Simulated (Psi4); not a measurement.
# SnH4S (Sn(SH)H3) at HF/3-21G, part 2 of 2

Psi4 1.11. Earlier steps stand in the parts before.

## 3. The distorted shape: the energy at HF/3-21G

calc.in reads:

```
memory 1600 mb

molecule {
  0 1
  Sn
  S 1 R2
  H 2 R3 1 A3
  H 1 R4 2 A4 3 D4
  H 1 R5 4 A5 2 D5
  H 1 R6 4 A6 2 D6

  R2 = 2.388999
  R3 = 1.323666
  A3 = 95.57177
  R4 = 1.662904
  A4 = 106.74721
  D4 = 177.46314
  R5 = 3.681499
  A5 = 110.12001
  D5 = 120.06125
  R6 = 1.676444
  A6 = 109.98053
  D6 = -119.64229
  units angstrom
  symmetry c1
}

set basis 3-21G
set puream true
set e_convergence 1e-09
set d_convergence 1e-08
set scf_type pk

energy_value, wavefunction = energy('scf', return_wfn=True)
oeprop(wavefunction, 'LOWDIN_CHARGES', 'MAYER_INDICES', 'QUADRUPOLE', title='SCF')
```

Launch:

```sh
psi4 -n 1 calc.in calc.out
```

calc.out:

```text
Psi4 1.11 release

   => Loading Basis Set <=

    Name: 3-21G
    Role: ORBITAL
    Keyword: BASIS

         ---------------------------------------------------------
                                   SCF
                              RHF Reference
                        1 Threads,   1525 MiB Core
         ---------------------------------------------------------

  ==> Geometry <==

    Molecular point group: c1
    Full point group: C1

    Geometry (in Angstrom), charge = 0, multiplicity = 1:

       Center              X                  Y                   Z               Mass
    ------------   -----------------  -----------------  -----------------  -----------------
         SN           0.010222829617     0.014743218286    -0.490979895101   119.902201630000
         S            0.010222829617     0.014743218286     1.898019104899    31.972071174400
         H            0.010222829617    -1.302668934932     2.026537189655     1.007825032230
         H           -0.060258915798     1.605555199577    -0.970145082651     1.007825032230
         H           -2.902939529349    -1.827646201540    -1.784239800541     1.007825032230
         H            1.412445499198    -0.696970506702    -1.072099197582     1.007825032230

  Running in c1 symmetry.

  Rotational constants: A =      0.90535  B =      0.10633  C =      0.10073 [cm^-1]
  Rotational constants: A =  27141.79371  B =   3187.80954  C =   3019.71911 [MHz]
  Nuclear repulsion =  239.389966131766386

  Charge       = 0
  Multiplicity = 1
  Electrons    = 70
  Nalpha       = 35
  Nbeta        = 35

  ==> Algorithm <==

  SCF Algorithm Type is PK.
  DIIS enabled.
  MOM disabled.
  Fractional occupation disabled.
  Guess Type is SAD.
  Energy threshold   = 1.00e-09
  Density threshold  = 1.00e-08
  Integral threshold = 1.00e-12

  ==> Primary Basis <==

  Basis Set: 3-21G
    Blend: 3-21G
    Number of shells: 28
    Number of basis functions: 52
    Number of Cartesian functions: 54
    Spherical Harmonics?: true
    Max angular momentum: 2

  ==> Integral Setup <==

  Using in-core PK algorithm.
   Calculation information:
      Number of atoms:                   6
      Number of AO shells:              28
      Number of primitives:             60
      Number of atomic orbitals:        54
      Number of basis functions:        52

      Integral cutoff                 1.00e-12
      Number of threads:                 1

  Performing in-core PK
  Using 1900262 doubles for integral storage.
  We computed 65785 shell quartets total.
  Whereas there are 82621 unique shell quartets.

  ==> DiskJK: Disk-Based J/K Matrices <==

    J tasked:                  Yes
    K tasked:                  Yes
    wK tasked:                  No
    Memory [MiB]:             1144
    Schwarz Cutoff:          1E-12

  Minimum eigenvalue in the overlap matrix is 3.7974245527E-02.
  Reciprocal condition number of the overlap matrix is 1.1032321207E-02.
    Using symmetric orthogonalization.

  ==> Pre-Iterations <==

  SCF Guess: Superposition of Atomic Densities via on-the-fly atomic UHF (no occupation information).

   -------------------------
    Irrep   Nso     Nmo
   -------------------------
     A         52      52
   -------------------------
    Total      52      52
   -------------------------

  ==> Iterations <==

                        Total Energy        Delta E     RMS |[F,P]|

   @RHF iter SAD: -6390.43415483882291   -6.39043e+03   0.00000e+00
   @RHF iter   1: -6393.40988198440209   -2.97573e+00   1.21074e-02 DIIS/ADIIS
   @RHF iter   2: -6393.77872471384671   -3.68843e-01   6.51638e-03 DIIS/ADIIS
   @RHF iter   3: -6393.95978038808335   -1.81056e-01   6.92141e-04 DIIS/ADIIS
   @RHF iter   4: -6393.96237414420557   -2.59376e-03   1.84322e-04 DIIS/ADIIS
   @RHF iter   5: -6393.96253796016390   -1.63816e-04   3.44878e-05 DIIS
   @RHF iter   6: -6393.96254517691978   -7.21676e-06   6.13880e-06 DIIS
   @RHF iter   7: -6393.96254547959325   -3.02673e-07   1.87493e-06 DIIS
   @RHF iter   8: -6393.96254551098718   -3.13939e-08   6.68168e-07 DIIS
   @RHF iter   9: -6393.96254551356651   -2.57933e-09   1.51266e-07 DIIS
   @RHF iter  10: -6393.96254551378115   -2.14641e-10   3.65445e-08 DIIS
   @RHF iter  11: -6393.96254551379570   -1.45519e-11   7.76471e-09 DIIS
  Energy and wave function converged.

  ==> Post-Iterations <==

    Orbital Energies [Eh]
    ---------------------

    Doubly Occupied:

       1A   -1034.945559     2A   -156.290156     3A   -145.435772
       4A   -145.435369     5A   -145.435074     6A    -91.329019
       7A    -31.599691     8A    -26.975696     9A    -26.974233
      10A    -26.973180    11A    -19.141914    12A    -19.141822
      13A    -19.140638    14A    -19.139431    15A    -19.139186
      16A     -8.929683    17A     -6.604443    18A     -6.602389
      19A     -6.599482    20A     -5.612232    21A     -3.996738
      22A     -3.994744    23A     -3.993286    24A     -1.483468
      25A     -1.480044    26A     -1.479546    27A     -1.476364
      28A     -1.474815    29A     -0.994548    30A     -0.674745
      31A     -0.557045    32A     -0.492118    33A     -0.446765
      34A     -0.407449    35A     -0.277557

    Virtual:

      36A     -0.052602    37A      0.074836    38A      0.148905
      39A      0.173600    40A      0.183715    41A      0.287440
      42A      0.334755    43A      0.374418    44A      0.381060
      45A      0.670901    46A      0.714058    47A      0.729255
      48A      0.848599    49A      1.183073    50A      1.229316
      51A      1.306610    52A      1.312495

    Final Occupation by Irrep:
              A
    DOCC [    35 ]
    NA   [    35 ]
    NB   [    35 ]

  @RHF Final Energy: -6393.96254551379570

   => Energetics <=

    Nuclear Repulsion Energy =            239.3899661317663856
    One-Electron Energy =               -9297.3566088014740671
    Two-Electron Energy =                2664.0040971559119498
    Total Energy =                      -6393.9625455137957033

Computation Completed

Properties will be evaluated at   0.000000,   0.000000,   0.000000 [a0]

Properties computed using the SCF density matrix

 Multipole Moments:

 ------------------------------------------------------------------------------------
     Multipole            Electronic (a.u.)      Nuclear  (a.u.)        Total (a.u.)
 ------------------------------------------------------------------------------------

 L = 1.  Multiply by 2.5417464519 to convert [e a0] to [Debye]
 Dipole X            :          2.5169146           -1.6361690            0.8807456
 Dipole Y            :          2.4052360           -2.3596595            0.0455764
 Dipole Z            :         -7.9587645            7.5954972           -0.3632672
 Magnitude           :                                                    0.9538098

 ------------------------------------------------------------------------------------

	total time  =          1 seconds =       0.02 minutes

Properties will be evaluated at   0.000000,   0.000000,   0.000000 [a0]

Properties computed using the SCF density matrix

 Multipole Moments:

 ------------------------------------------------------------------------------------
     Multipole            Electronic (a.u.)      Nuclear  (a.u.)        Total (a.u.)
 ------------------------------------------------------------------------------------

 L = 1.  Multiply by 2.5417464519 to convert [e a0] to [Debye]
 Dipole X            :          2.5169146           -1.6361690            0.8807456
 Dipole Y            :          2.4052360           -2.3596595            0.0455764
 Dipole Z            :         -7.9587645            7.5954972           -0.3632672
 Magnitude           :                                                    0.9538098

 L = 2.  Multiply by 1.3450342976 to convert [e a0^2] to [Debye ang]
 Quadrupole XX       :        -75.7630107           37.2558240          -38.5071867
 Quadrupole XY       :        -17.6316493           15.0734465           -2.5582028
 Quadrupole XZ       :        -16.0884147           13.5840636           -2.5043512
 Quadrupole YY       :        -62.7115167           28.9797564          -33.7317603
 Quadrupole YZ       :         -3.8152540           -0.3697928           -4.1850468
 Quadrupole ZZ       :       -320.0478632          282.3770592          -37.6708040
 Traceless XX        :         77.0777862          -78.9483892           -1.8706031
 Traceless YY        :         90.1292802          -87.2244568            2.9048234
 Traceless ZZ        :       -167.2070663          166.1728460           -1.0342203

 ------------------------------------------------------------------------------------
  Lowdin Charges: (a.u.)
   Center  Symbol    Alpha    Beta     Spin     Total
       1    SN    24.69981 24.69981  0.00000  0.60038
       2     S     8.15522  8.15522  0.00000 -0.31044
       3     H     0.46159  0.46159  0.00000  0.07682
       4     H     0.55657  0.55657  0.00000 -0.11314
       5     H     0.56699  0.56699  0.00000 -0.13399
       6     H     0.55981  0.55981  0.00000 -0.11961

  Total alpha = 35.00000, Total beta = 35.00000, Total charge = -0.00000

  Mayer Bond Indices:

  Irrep: 1 Size: 6 x 6

                 1                   2                   3                   4                   5

    1     0.00000000000000     0.75009545365172     0.00860021797051     0.90093947005155     0.86033585568543
    2     0.75009545365172     0.00000000000000     0.93750015265482     0.00865062826829     0.06277410386854
    3     0.00860021797051     0.93750015265482     0.00000000000000     0.00434676099339     0.00021499447383
    4     0.90093947005155     0.00865062826829     0.00434676099339     0.00000000000000     0.02321555629514
    5     0.86033585568543     0.06277410386854     0.00021499447383     0.02321555629514     0.00000000000000
    6     0.86961227213534     0.02328344379471     0.00021083092721     0.01798800889889     0.03588467952078

                 6

    1     0.86961227213534
    2     0.02328344379471
    3     0.00021083092721
    4     0.01798800889889
    5     0.03588467952078
    6     0.00000000000000

  Atomic Valences:

 #  #
 Irrep: 1
      1:    3.389583269494551
      2:    1.782303782238085
      3:    0.950872957019751
      4:    0.955140424507250
      5:    0.982425189843729
      6:    0.946979235276934

    Psi4 run time: 0:00:00.60
```

Wall time 1.6 s (1 thread of Intel Xeon 6975P-C (Granite Rapids), shared host); peak memory 0.2 GiB.

## 4. Outcome

The summary covers parts 1 to 2.

Level: HF/3-21G.

| quantity | value |
| --- | --- |
| first shape: total energy | -6394.14579 Eh |
| first shape: dipole moment | 2.65 D |
| first shape: HOMO energy | -10.26 eV |
| first shape: LUMO energy | 2.40 eV |
| first shape: HOMO–LUMO gap | 12.66 eV |
| first shape: largest force on an atom | 1.324 eV/Å |
| distorted shape: total energy | -6393.96255 Eh |
| distorted shape: dipole moment | 2.42 D |
| distorted shape: HOMO energy | -7.55 eV |
| distorted shape: LUMO energy | -1.43 eV |
| distorted shape: HOMO–LUMO gap | 6.12 eV |
| energy change with the Sn1–H5 bond stretched from 1.673 to 3.681 Å | 4.986 eV |

What this shows: One bond (distorted shape) is far stretched, which a spin-restricted single reference describes badly; a broken-symmetry solution may lie lower. With the Sn1–H5 bond stretched from 1.673 to 3.681 Å the energy rises by 4.99 eV (481 kJ/mol). The first shape isn't relaxed at this level, so the change isn't measured from a minimum. A restricted reference can't describe the breaking bond well at this length. The largest force (first shape) is 1.32 eV/Å: the shape isn't a stationary point for this species at this level. Mulliken charges (first shape) run from -0.53 on S2 to +1.11 on Sn1. Relativity is left out (first shape) although the molecule holds a heavy atom. Relativity is left out (distorted shape) although the molecule holds a heavy atom.
